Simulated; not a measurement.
# AlIn3Sb4: a closer look at a trial structure, part 2 of 3

The task, for AlIn3Sb4: compute bands, density of states and charges, tighten the relaxation, test it by its phonons and get its elastic tensor.

DFT PBE, scalar-relativistic, plane waves, PAW.

### Step 3. Tight relaxation for the response runs, on the response runs' mesh and smearing

input.yaml

```yaml
crystal:
  lattice:
    - [6.5273115378, 0.0, 0.0]
    - [0.0, 6.5273115378, 0.0]
    - [0.0, 0.0, 6.5273115378]
  atoms:
    - { symbol: Al, position: [0.5, 0.5, 0.5] }
    - { symbol: In, position: [0.0, 0.5, 0.0] }
    - { symbol: In, position: [0.0, 0.0, 0.5] }
    - { symbol: In, position: [0.5, 0.0, 0.0] }
    - { symbol: Sb, position: [0.2590086758, 0.7409913242, 0.7409913242] }
    - { symbol: Sb, position: [0.2590086758, 0.2590086758, 0.2590086758] }
    - { symbol: Sb, position: [0.7409913242, 0.7409913242, 0.2590086758] }
    - { symbol: Sb, position: [0.7409913242, 0.2590086758, 0.7409913242] }
basis:
  ecutwfc: 420
kpoints:
  mp_grid: { grid: [6, 6, 6] }
hamiltonian:
  xc: pbe
scf:
  occupations: { method: fermi_dirac, width: 0.15 }
output:
  forces: true
  stress: true
  eigenvalues: true
relax:
  adjacent_minimum: "off"
  f_tol: 0.001
  max_steps: 60
  cell: { stress_tol: 0.01 }
```

Run with:

```
$ dft run input.yaml --threads 1 --pin off --max-ram 2560MiB --backend cpu --events-out ev --progress --plain --runs-dir out
```

What it wrote:

```text
Warning: RAYON_NUM_THREADS=1 ignored (pool sized by the plan → 1); use --threads N
band count auto-derived: 64 (N_el = 102.0; filled up to band 51; 62 by the electrons, moments and atoms)
[... 10 set-up lines as earlier in the session ...]
Crystal: 8 atoms, lattice volume = 278.101 Å³
Basis set: ecut = 420 eV, 5449 PW (Γ), exchange–correlation on 90×90×90 points (8 copies of the dense FFT grid, shifted against one another)
Bands: 64, of which v1, the nominal top of the filled ones, is band 51 counted from 1 (50 counted from 0)
[... 2 set-up lines as earlier in the session ...]
k-points: 20 of 216 (time reversal used)
[... 10 set-up lines as earlier in the session ...]
SCF iter   1: F=—  HF=-43270.060660 eV  |F-HF|=—  |Δ(HF+E_count)|=         —  Δρ=1.71e-3  dr2=1.93e-2  ethr=1.77e-3  ⟨swp⟩=8.2  Hψ=5344  notcnv=0
preconditioner: auto → Resta (q_TF=auto, 2.308 Å⁻¹)  ε∞=2.9  [insulator: Δε(μ)=0.522 eV  Ē_g=12.619 eV  σ=0.150 eV  W_gap=0.69  n_scr=56 (ndim 8)  ℏωp=17.5 eV  f_vac=0.100  D(μ)=0.23/eV (n_scr^D=0)  ε∞_Penn≈2.9]
SCF iter   2: F=—  HF=-43270.050099 eV  |F-HF|=—  |Δ(HF+E_count)|=   1.06e-2  Δρ=9.67e-4  dr2=5.42e-3  ethr=1.89e-5  ⟨swp⟩=2.0  Hψ=2120  notcnv=0
SCF iter   3: F=—  HF=-43270.050079 eV  |F-HF|=—  |Δ(HF+E_count)|=   2.00e-5  Δρ=4.57e-4  dr2=6.69e-4  ethr=5.31e-6  ⟨swp⟩=2.0  Hψ=1903  notcnv=0
SCF iter   4: F=—  HF=-43270.050134 eV  |F-HF|=—  |Δ(HF+E_count)|=   5.51e-5  Δρ=1.79e-4  dr2=1.20e-4  ethr=6.56e-7  ⟨swp⟩=2.0  Hψ=1880  notcnv=0
SCF iter   5: F=—  HF=-43270.050258 eV  |F-HF|=—  |Δ(HF+E_count)|=   1.24e-4  Δρ=6.10e-5  dr2=1.27e-5  ethr=1.18e-7  ⟨swp⟩=2.0  Hψ=1942  notcnv=0
SCF iter   6: F=—  HF=-43270.050181 eV  |F-HF|=—  |Δ(HF+E_count)|=   7.75e-5  Δρ=2.73e-5  dr2=1.94e-6  ethr=1.24e-8  ⟨swp⟩=2.8  Hψ=2376  notcnv=0
SCF iter   7: F=-43270.050183 eV  HF=-43270.050183 eV  |F-HF|=1.19e-7  |Δ(HF+E_count)|=   1.62e-6  Δρ=4.10e-6  dr2=5.63e-8  ethr=9.80e-11  ⟨swp⟩=7.0  Hψ=6460  notcnv=0
SCF 1 converged in 7 iterations: F = -43270.050183 eV  dr2 = 5.63e-8
relax step   1: F+E_penalty+E_count = -43270.05018268 eV  Δ(F+E_penalty+E_count) = +0.000e0 eV  max|allowed force component| = 2.114e-3 eV/Å  Δτ_max = 0.0000 Å  P = +0.038 GPa  Ω = 278.101 Å³  (7 SCF iters, dr2 threshold 1.00e-7 eV, accepted)
Crystal: 8 atoms, lattice volume = 278.542 Å³
Initial density: handed on by an earlier stage of this run
Initial wavefunctions: those handed on with the density
iter 1 solved again at ethr=2.21e-8 eV; its pass at ethr=3.10e-3 eV (dr2=2.25e-5 eV) is discarded
SCF iter   1: F=—  HF=-43270.050181 eV  |F-HF|=—  |Δ(HF+E_count)|=         —  Δρ=5.41e-5  dr2=7.87e-6  ethr=2.21e-8  ⟨swp⟩=3.0  Hψ=5952  notcnv=0
preconditioner: auto → Resta (q_TF=auto, 2.308 Å⁻¹)  ε∞=2.9  [insulator: Δε(μ)=0.534 eV  Ē_g=12.601 eV  σ=0.150 eV  W_gap=0.70  n_scr=56 (ndim 8)  ℏωp=17.5 eV  f_vac=0.086  D(μ)=0.22/eV (n_scr^D=0)  ε∞_Penn≈2.9]
SCF iter   2: F=—  HF=-43270.050112 eV  |F-HF|=—  |Δ(HF+E_count)|=   6.94e-5  Δρ=3.21e-5  dr2=3.09e-6  ethr=7.71e-9  ⟨swp⟩=1.0  Hψ=1280  notcnv=0
SCF iter   3: F=—  HF=-43270.050113 eV  |F-HF|=—  |Δ(HF+E_count)|=   9.11e-7  Δρ=6.17e-6  dr2=1.56e-7  ethr=3.02e-9  ⟨swp⟩=2.0  Hψ=1613  notcnv=0
SCF iter   4: F=—  HF=-43270.050113 eV  |F-HF|=—  |Δ(HF+E_count)|=   6.17e-8  Δρ=2.35e-6  dr2=2.36e-8  ethr=1.53e-10  ⟨swp⟩=2.0  Hψ=1914  notcnv=0
SCF iter   5: F=-43270.050113 eV  HF=-43270.050113 eV  |F-HF|=1.63e-9  |Δ(HF+E_count)|=   5.20e-8  Δρ=5.90e-7  dr2=1.40e-9  ethr=3.53e-12  ⟨swp⟩=6.5  Hψ=4989  notcnv=0
SCF 2 converged in 5 iterations: F = -43270.050113 eV  dr2 = 1.40e-9
relax step   2: F+E_penalty+E_count = -43270.05011301 eV  Δ(F+E_penalty+E_count) = +6.968e-5 eV  max|allowed force component| = 3.409e-3 eV/Å  Δτ_max = 0.0011 Å  P = -0.025 GPa  Ω = 278.542 Å³  energy of the carried Pulay correction = -8.313e-5 eV  (5 SCF iters, dr2 threshold 3.60e-9 eV, accepted)
Crystal: 8 atoms, lattice volume = 278.391 Å³
iter 1 solved again at ethr=4.21e-9 eV; its pass at ethr=3.10e-3 eV (dr2=4.29e-6 eV) is discarded
SCF iter   1: F=—  HF=-43270.050196 eV  |F-HF|=—  |Δ(HF+E_count)|=         —  Δρ=3.39e-5  dr2=2.59e-6  ethr=4.21e-9  ⟨swp⟩=3.0  Hψ=5961  notcnv=0
preconditioner: auto → Resta (q_TF=auto, 2.308 Å⁻¹)  ε∞=2.9  [insulator: Δε(μ)=0.536 eV  Ē_g=12.603 eV  σ=0.150 eV  W_gap=0.70  n_scr=56 (ndim 8)  ℏωp=17.5 eV  f_vac=0.085  D(μ)=0.22/eV (n_scr^D=0)  ε∞_Penn≈2.9]
SCF iter   2: F=—  HF=-43270.050162 eV  |F-HF|=—  |Δ(HF+E_count)|=   3.39e-5  Δρ=1.86e-5  dr2=7.49e-7  ethr=2.54e-9  ⟨swp⟩=2.0  Hψ=1369  notcnv=0
SCF iter   3: F=—  HF=-43270.050162 eV  |F-HF|=—  |Δ(HF+E_count)|=   2.11e-8  Δρ=2.71e-6  dr2=3.66e-8  ethr=7.34e-10  ⟨swp⟩=2.0  Hψ=1532  notcnv=0
SCF iter   4: F=—  HF=-43270.050162 eV  |F-HF|=—  |Δ(HF+E_count)|=   1.07e-8  Δρ=8.92e-7  dr2=3.24e-9  ethr=3.59e-11  ⟨swp⟩=2.0  Hψ=1914  notcnv=0
SCF iter   5: F=-43270.050162 eV  HF=-43270.050162 eV  |F-HF|=3.93e-10  |Δ(HF+E_count)|=   5.15e-9  Δρ=2.61e-7  dr2=2.98e-10  ethr=1.48e-12  ⟨swp⟩=5.5  Hψ=4438  notcnv=0
SCF 3 converged in 5 iterations: F = -43270.050162 eV  dr2 = 2.98e-10
relax step   3: F+E_penalty+E_count = -43270.05016201 eV  Δ(F+E_penalty+E_count) = -4.900e-5 eV  max|allowed force component| = 1.046e-3 eV/Å  Δτ_max = 0.0009 Å  P = -0.003 GPa  Ω = 278.391 Å³  energy of the carried Pulay correction = -5.467e-5 eV  (5 SCF iters, dr2 threshold 1.51e-9 eV, accepted)
Crystal: 8 atoms, lattice volume = 278.369 Å³
iter 1 solved again at ethr=1.93e-10 eV; its pass at ethr=3.10e-3 eV (dr2=1.97e-7 eV) is discarded
SCF iter   1: F=—  HF=-43270.050201 eV  |F-HF|=—  |Δ(HF+E_count)|=         —  Δρ=8.11e-6  dr2=1.78e-7  ethr=1.93e-10  ⟨swp⟩=3.0  Hψ=5833  notcnv=0
SCF iter   2: F=—  HF=-43270.050167 eV  |F-HF|=—  |Δ(HF+E_count)|=   3.39e-5  Δρ=4.22e-6  dr2=4.14e-8  ethr=1.75e-10  ⟨swp⟩=2.0  Hψ=1610  notcnv=0
SCF iter   3: F=—  HF=-43270.050167 eV  |F-HF|=—  |Δ(HF+E_count)|=   2.60e-9  Δρ=7.56e-7  dr2=1.58e-9  ethr=4.06e-11  ⟨swp⟩=2.0  Hψ=1575  notcnv=0
SCF iter   4: F=—  HF=-43270.050167 eV  |F-HF|=—  |Δ(HF+E_count)|=  7.28e-10  Δρ=2.35e-7  dr2=2.00e-10  ethr=1.55e-12  ⟨swp⟩=2.0  Hψ=2160  notcnv=0
SCF iter   5: F=-43270.050167 eV  HF=-43270.050167 eV  |F-HF|=4.37e-11  |Δ(HF+E_count)|=  1.46e-10  Δρ=7.19e-8  dr2=2.00e-11  ethr=1.00e-12  ⟨swp⟩=5.0  Hψ=4208  notcnv=0
SCF 4 converged in 5 iterations: F = -43270.050167 eV  dr2 = 2.00e-11
relax step   4: F+E_penalty+E_count = -43270.05016720 eV  Δ(F+E_penalty+E_count) = -5.185e-6 eV  max|allowed force component| = 1.432e-5 eV/Å  Δτ_max = 0.0002 Å  P = +0.000 GPa  Ω = 278.369 Å³  energy of the carried Pulay correction = -5.049e-5 eV  (5 SCF iters, dr2 threshold 6.83e-11 eV, accepted)
Initial wavefunctions: pseudopotential atomic-orbital guess (no wavefunctions were taken with the density)
iter 1 solved again at ethr=5.55e-7 eV; its pass at ethr=3.10e-3 eV (dr2=5.66e-4 eV) is discarded
SCF iter   1: F=—  HF=-43270.050274 eV  |F-HF|=—  |Δ(HF+E_count)|=         —  Δρ=1.53e-6  dr2=3.05e-9  ethr=5.55e-7  ⟨swp⟩=3.1  Hψ=8587  notcnv=0
eigensolver tolerance schedule: the retry pair's looser diagonalisation over-reported the residual by 185565.49 of it (diagonalisation noise at an unbounded share of the residual, at the tolerance the schedule requests for it); recorded, not acted on — ethr = c·dr2/N_el stays at c = 1.0e-1
SCF iter   2: F=—  HF=-43270.050209 eV  |F-HF|=—  |Δ(HF+E_count)|=   6.48e-5  Δρ=6.58e-7  dr2=1.12e-9  ethr=2.99e-12  ⟨swp⟩=4.0  Hψ=3580  notcnv=0
SCF iter   3: F=—  HF=-43270.050209 eV  |F-HF|=—  |Δ(HF+E_count)|=  1.02e-10  Δρ=4.27e-7  dr2=3.25e-10  ethr=1.09e-12  ⟨swp⟩=1.9  Hψ=1326  notcnv=0
SCF iter   4: F=—  HF=-43270.050209 eV  |F-HF|=—  |Δ(HF+E_count)|=  8.73e-11  Δρ=5.44e-8  dr2=5.01e-12  ethr=1.00e-12  ⟨swp⟩=2.0  Hψ=1433  notcnv=0
SCF iter   5: F=-43270.050209 eV  HF=-43270.050209 eV  |F-HF|=2.91e-11  |Δ(HF+E_count)|=  7.28e-12  Δρ=2.72e-8  dr2=2.70e-12  ethr=1.00e-12  ⟨swp⟩=9.8  Hψ=6138  notcnv=0
SCF 5 converged in 5 iterations: F = -43270.050209 eV  dr2 = 2.70e-12
relax step   5: F+E_penalty+E_count = -43270.05020889 eV  Δ(F+E_penalty+E_count) = -4.170e-5 eV  max|allowed force component| = 1.552e-5 eV/Å  Δτ_max = 0.0000 Å  P = +0.000 GPa  Ω = 278.369 Å³  stress off target by 4.02e-5 GPa  SCF on the basis re-selected at this cell (its energy is not comparable with the rows above)  (5 SCF iters)
basis re-selected at this cell: Δ(F+E_penalty+E_count) = -4.170e-5 eV, ΔP = -0.000 GPa vs the last step (what re-selecting the basis moved, of the pressure what is left beyond the Pulay correction that the steps carried, after the strain that the cell walked since its last selection, with what the two solves' SCF thresholds leave and, on support functions, any second-order correction that the steps lacked; it is no measure of the basis error at this ecutwfc). This SCF's stress stands 4.02e-5 GPa from its target on what of the cell is left free (relax.cell.stress_tol is 1.00e-2 GPa) and its largest allowed force component is 1.55e-5 eV/Å (relax.f_tol is 1.00e-3 eV/Å): within both
SCF converged after 5 iterations
Free energy (F): -43270.050209 eV
Harris-Foulkes:  -43270.050209 eV  (|F-HF|=2.91e-11)
Internal energy: -43270.025975 eV  (E = F + TS)
E sigma→0 (E₀):  -43270.038092 eV
Entropy (-TS):   -0.024234 eV (-3.029 meV/atom)
Fermi energy:    6.684910 eV
--- Per-component energies (eV) ---
  E_band       = -1053.316447
  E_kinetic    = 1576.131275
  E_local      = -11971.499469  (includes V_loc(G=0)·N_el)
  E_nonlocal   = 2562.979554
  E_hartree    = 5193.324830
  E_xc         = -1236.101757
  E_vxc        = -707.538757  (∫ρ·V_xc dr)
  E_paw        = -31237.886447  (= ΣΔE_a)
  E_vpaw       = -2900.038769  (= ΣTr[D̂ρ^β])
  E_aug_tail   = 0.000069  (compensation charges beyond the density's cutoff)
  E_ewald      = -8156.974030
  E_smearing   = -0.024234  (= −TS)
  E_closure    = 0.000000  (closes the sum)
  Σ components = -43270.050209   (vs F -43270.050209, Δ=0.00e0)
--- Forces (eV/Å), atoms counted from 1 ---
  atom   1  Al     0.00000000     0.00000000     0.00000000
  atom   2  In    -0.00000000     0.00000000     0.00000000
  atom   3  In    -0.00000000     0.00000000     0.00000000
  atom   4  In    -0.00000000     0.00000000     0.00000000
  atom   5  Sb    -0.00001552     0.00001552     0.00001552
  atom   6  Sb    -0.00001552    -0.00001552    -0.00001552
  atom   7  Sb     0.00001552     0.00001552    -0.00001552
  atom   8  Sb     0.00001552    -0.00001552     0.00001552
  max |Σ_I F_I| component: 9.71e-17 eV/Å
--- Stress (GPa, compression-positive) ---
        0.000040      -0.000000       0.000000
       -0.000000       0.000040       0.000000
        0.000000      -0.000000       0.000040
  P = ⅓ Tr σ = 0.0000 GPa (0.000 kbar)
--- Band table (eV; the first three rows and the last of 20) ---
  k-point 0: bands = ["-22.0196", "-22.0196", "-22.0180", "-22.0180", "-22.0180", "-22.0163", "-22.0163", "-22.0163", "-22.0085", "-22.0050", "-22.0050", "-22.0050", "-21.9996", "-21.9996", "-21.9996", "-21.9992", "-21.9992", "-21.9976", "-21.9976", "-21.9976", "-8.0710", "-8.0710", "-8.0710", "-8.0100", "-8.0100", "-8.0100", "-7.9876", "-7.9876", "-7.9876", "-7.9788", "-7.9624", "-7.9624", "-7.9568", "-7.9568", "-7.9419", "-3.9592", "-2.2056", "-2.2056", "-2.2056", "0.8201", "0.8201", "0.8567", "4.2523", "4.2523", "4.2523", "4.4075", "4.4075", "4.4075", "6.2315", "6.3662", "6.3662", "6.3662", "7.5249", "7.5249", "7.8501", "7.8501", "7.8501", "8.2781", "9.4175", "9.4175", "9.4175", "12.2364", "14.1133", "14.1133"]
  k-point 1: bands = ["-22.0195", "-22.0194", "-22.0181", "-22.0180", "-22.0180", "-22.0166", "-22.0164", "-22.0164", "-22.0083", "-22.0052", "-22.0050", "-22.0050", "-21.9996", "-21.9995", "-21.9995", "-21.9992", "-21.9991", "-21.9977", "-21.9977", "-21.9977", "-8.0691", "-8.0691", "-8.0687", "-8.0130", "-8.0097", "-8.0097", "-7.9903", "-7.9903", "-7.9879", "-7.9776", "-7.9628", "-7.9618", "-7.9571", "-7.9562", "-7.9428", "-3.8818", "-2.4099", "-2.1989", "-2.1989", "0.8508", "0.8659", "1.1433", "4.1063", "4.1734", "4.1734", "4.2002", "4.4475", "4.4475", "5.1345", "6.1409", "6.1409", "7.4055", "7.6159", "7.9534", "8.0140", "8.1924", "8.1924", "8.6005", "9.1655", "9.7822", "9.7822", "12.6883", "13.2971", "13.3586"]
  k-point 2: bands = ["-22.0192", "-22.0188", "-22.0184", "-22.0177", "-22.0177", "-22.0172", "-22.0166", "-22.0166", "-22.0078", "-22.0057", "-22.0050", "-22.0050", "-21.9995", "-21.9993", "-21.9993", "-21.9993", "-21.9988", "-21.9979", "-21.9979", "-21.9979", "-8.0648", "-8.0648", "-8.0630", "-8.0200", "-8.0082", "-8.0082", "-7.9969", "-7.9969", "-7.9884", "-7.9747", "-7.9645", "-7.9609", "-7.9573", "-7.9541", "-7.9452", "-3.6550", "-2.8459", "-2.1853", "-2.1853", "0.9157", "0.9168", "1.8872", "3.7844", "3.8545", "3.9724", "3.9724", "4.0725", "4.6864", "4.6864", "5.6475", "5.6475", "7.7348", "8.1284", "8.5683", "8.8380", "8.9504", "9.1188", "9.1188", "9.3956", "10.6247", "10.6247", "11.9051", "11.9051", "12.1946"]
  k-point 19: bands = ["-22.0181", "-22.0181", "-22.0181", "-22.0179", "-22.0179", "-22.0179", "-22.0173", "-22.0173", "-22.0072", "-22.0056", "-22.0056", "-22.0056", "-21.9991", "-21.9991", "-21.9988", "-21.9988", "-21.9988", "-21.9982", "-21.9982", "-21.9982", "-8.0665", "-8.0448", "-8.0448", "-8.0448", "-8.0087", "-8.0087", "-8.0087", "-8.0030", "-8.0030", "-7.9654", "-7.9654", "-7.9654", "-7.9484", "-7.9484", "-7.9484", "-2.7491", "-2.7491", "-2.7491", "-2.7024", "1.0393", "1.0393", "1.0393", "1.3116", "5.2669", "5.2669", "5.2669", "5.5930", "5.5930", "5.5930", "5.6662", "5.6662", "6.9020", "6.9020", "6.9020", "7.2256", "9.9070", "9.9070", "10.1428", "10.1428", "10.1428", "10.4174", "10.4174", "10.4174", "12.5218"]
--- Relaxed structure (4 steps of the walk, 4 accepted, 1 SCFs on fresh bases) ---
  F+E_penalty+E_count = -43270.05020889 eV   max|allowed force component| = 1.552e-5 eV/Å   (the final SCF, on the basis selected at the relaxed cell)
  cell:  # Å, volume = 278.3691 Å³
    - [6.529406087371894, 1.925929944387236e-34, -9.113059137894812e-34]
    - [1.925929944387236e-34, 6.529406087371894, -2.1185229388259588e-33]
    - [-9.113059137894812e-34, -2.1185229388259588e-33, 6.529406087371894]
  atoms:
    - { symbol: Al, position: [0.5, 0.5, 0.5] }
    - { symbol: In, position: [-5.7097703186612795e-21, 0.5, -4.67163026072324e-21] }
    - { symbol: In, position: [-5.709770318661197e-21, -7.266980405569466e-21, 0.5] }
    - { symbol: In, position: [0.5, -7.266980405569422e-21, -4.671630260723322e-21] }
    - { symbol: Sb, position: [0.2590464759854423, 0.7409535240145578, 0.7409535240145578] }
    - { symbol: Sb, position: [0.2590464759854423, 0.2590464759854423, 0.2590464759854423] }
    - { symbol: Sb, position: [0.7409535240145578, 0.7409535240145578, 0.2590464759854423] }
    - { symbol: Sb, position: [0.7409535240145578, 0.2590464759854423, 0.7409535240145578] }
```

Run time: 4.3 min. Hardware: 1 thread of Intel Xeon at 2.50GHz (Skylake/Cascade Lake), shared host; peak memory 0.64 GiB.

Relaxation path:

```csv
step,E - E(step 1) (eV/cell),largest force component (eV/Å),pressure (GPa),volume (Å³)
1,0.0000,0.0021,0.04,278.10
2,0.0001,0.0034,-0.02,278.54
3,0.0000,0.0010,0.00,278.39
4,0.0000,0.0000,0.00,278.37
5,0.0000,0.0000,0.00,278.37
```

Step 1 is the start. Step 5 repeats the geometry before it on a plane-wave basis chosen anew for that cell, so its energy need not be comparable with the rows above.

|  | before | after | change |
| --- | --- | --- | --- |
| a (Å) | 6.527 | 6.529 | 0.0 % |
| b (Å) | 6.527 | 6.529 | 0.0 % |
| c (Å) | 6.527 | 6.529 | 0.0 % |
| volume (Å³/atom) | 34.76 | 34.80 | +0.1 % |
| shortest distance (Å) | 2.725 | 2.725 | 0.0 % |
| space group (0.01 Å) | P-43m | P-43m | same |

The run keeps the 24 symmetry operations of the start, so it could not have lowered the symmetry.

### Step 4. Linear response at Γ

input.yaml

```yaml
crystal:
  lattice:
    - [6.5294060874, 0.0, 0.0]
    - [0.0, 6.5294060874, 0.0]
    - [0.0, 0.0, 6.5294060874]
  atoms:
    - { symbol: Al, position: [0.5, 0.5, 0.5] }
    - { symbol: In, position: [0.0, 0.5, 0.0] }
    - { symbol: In, position: [0.0, 0.0, 0.5] }
    - { symbol: In, position: [0.5, 0.0, 0.0] }
    - { symbol: Sb, position: [0.259046476, 0.740953524, 0.740953524] }
    - { symbol: Sb, position: [0.259046476, 0.259046476, 0.259046476] }
    - { symbol: Sb, position: [0.740953524, 0.740953524, 0.259046476] }
    - { symbol: Sb, position: [0.740953524, 0.259046476, 0.740953524] }
basis:
  ecutwfc: 420
kpoints:
  mp_grid: { grid: [6, 6, 6] }
hamiltonian:
  xc: pbe
scf:
  occupations: { method: fermi_dirac, width: 0.15 }
output:
  eigenvalues: true
phonons:
  method: dfpt
  eigenvectors: true
```

Run with:

```
$ dft run input.yaml --threads 1 --pin off --max-ram 2560MiB --backend cpu --events-out ev --progress --plain --runs-dir out
```

What it wrote:

```text
Warning: RAYON_NUM_THREADS=1 ignored (pool sized by the plan → 1); use --threads N
band count auto-derived: 64 (N_el = 102.0; filled up to band 51; 62 by the electrons, moments and atoms)
[... 10 set-up lines as earlier in the session ...]
Crystal: 8 atoms, lattice volume = 278.369 Å³
Basis set: ecut = 420 eV, 5449 PW (Γ), exchange–correlation on 90×90×90 points (8 copies of the dense FFT grid, shifted against one another)
Bands: 64, of which v1, the nominal top of the filled ones, is band 51 counted from 1 (50 counted from 0)
[... 1 set-up line as earlier in the session ...]
k-points: 112 of 216 (irreducible under 1 space group operation, time reversal used)
[... 10 set-up lines as earlier in the session ...]
SCF iter   1: F=—  HF=-43270.060424 eV  |F-HF|=—  |Δ(HF+E_count)|=         —  Δρ=1.70e-3  dr2=1.92e-2  ethr=1.77e-3  ⟨swp⟩=8.5  Hψ=30272  notcnv=0
preconditioner: auto → Resta (q_TF=auto, 2.308 Å⁻¹)  ε∞=2.9  [insulator: Δε(μ)=0.519 eV  Ē_g=12.615 eV  σ=0.150 eV  W_gap=0.69  n_scr=56 (ndim 8)  ℏωp=17.5 eV  f_vac=0.100  D(μ)=0.23/eV (n_scr^D=0)  ε∞_Penn≈2.9]
SCF iter   2: F=—  HF=-43270.050058 eV  |F-HF|=—  |Δ(HF+E_count)|=   1.04e-2  Δρ=9.60e-4  dr2=5.39e-3  ethr=1.88e-5  ⟨swp⟩=2.0  Hψ=11805  notcnv=0
SCF iter   3: F=—  HF=-43270.050055 eV  |F-HF|=—  |Δ(HF+E_count)|=   3.01e-6  Δρ=4.56e-4  dr2=6.61e-4  ethr=5.28e-6  ⟨swp⟩=2.0  Hψ=10638  notcnv=0
SCF iter   4: F=—  HF=-43270.050105 eV  |F-HF|=—  |Δ(HF+E_count)|=   5.02e-5  Δρ=1.76e-4  dr2=1.19e-4  ethr=6.48e-7  ⟨swp⟩=2.0  Hψ=10518  notcnv=0
SCF iter   5: F=—  HF=-43270.050230 eV  |F-HF|=—  |Δ(HF+E_count)|=   1.25e-4  Δρ=6.08e-5  dr2=1.25e-5  ethr=1.17e-7  ⟨swp⟩=2.0  Hψ=10824  notcnv=0
SCF iter   6: F=—  HF=-43270.050238 eV  |F-HF|=—  |Δ(HF+E_count)|=   8.07e-6  Δρ=2.67e-5  dr2=1.87e-6  ethr=1.22e-8  ⟨swp⟩=2.4  Hψ=12510  notcnv=0
SCF iter   7: F=—  HF=-43270.050209 eV  |F-HF|=—  |Δ(HF+E_count)|=   2.89e-5  Δρ=4.00e-6  dr2=5.16e-8  ethr=1.83e-9  ⟨swp⟩=2.0  Hψ=10824  notcnv=0
SCF iter   8: F=—  HF=-43270.050209 eV  |F-HF|=—  |Δ(HF+E_count)|=   1.53e-7  Δρ=7.61e-7  dr2=2.18e-9  ethr=5.06e-11  ⟨swp⟩=2.3  Hψ=12675  notcnv=0
SCF iter   9: F=—  HF=-43270.050209 eV  |F-HF|=—  |Δ(HF+E_count)|=   6.84e-9  Δρ=4.19e-7  dr2=4.37e-10  ethr=2.14e-12  ⟨swp⟩=2.0  Hψ=13064  notcnv=0
SCF iter  10: F=—  HF=-43270.050209 eV  |F-HF|=—  |Δ(HF+E_count)|=  3.49e-10  Δρ=7.12e-8  dr2=1.82e-11  ethr=1.00e-12  ⟨swp⟩=3.0  Hψ=14168  notcnv=0
SCF iter  11: F=-43270.050209 eV  HF=-43270.050209 eV  |F-HF|=0.00e0  |Δ(HF+E_count)|=  4.37e-11  Δρ=2.21e-8  dr2=2.22e-12  ethr=1.00e-12  ⟨swp⟩=7.1  Hψ=31397  notcnv=0
SCF 1 converged in 11 iterations: F = -43270.050209 eV  dr2 = 2.22e-12
DFPT response loops at Γ: preconditioner auto → Kerker (q_TF=auto, 2.308 Å⁻¹) (partly filled bands, converged f_vac=0.085); β = 1.00, the filter's whole step (`scf.mixing.beta` (0.50) is not read by the response loops under this deck's `scf.mixing.preconditioner`; to damp them name `kerker` or `kerker_dos`, under which they read `scf.mixing.beta`, and type it under 1.00, their step now; both keys bind the ground state too); Broyden in place of MSR1
the run's response loops start from zero, take more passes and end by a threshold: the memory limit or budget leaves too little room for the subspace of the ground state's own states beside the solves, or none could be made (phonons.method)
```

Wall time 34 min (1 thread of Intel Xeon at 2.50GHz (Skylake/Cascade Lake), shared host).

Time ran out before the run ended; nothing from it is used below.

[end of part 2 of 3]
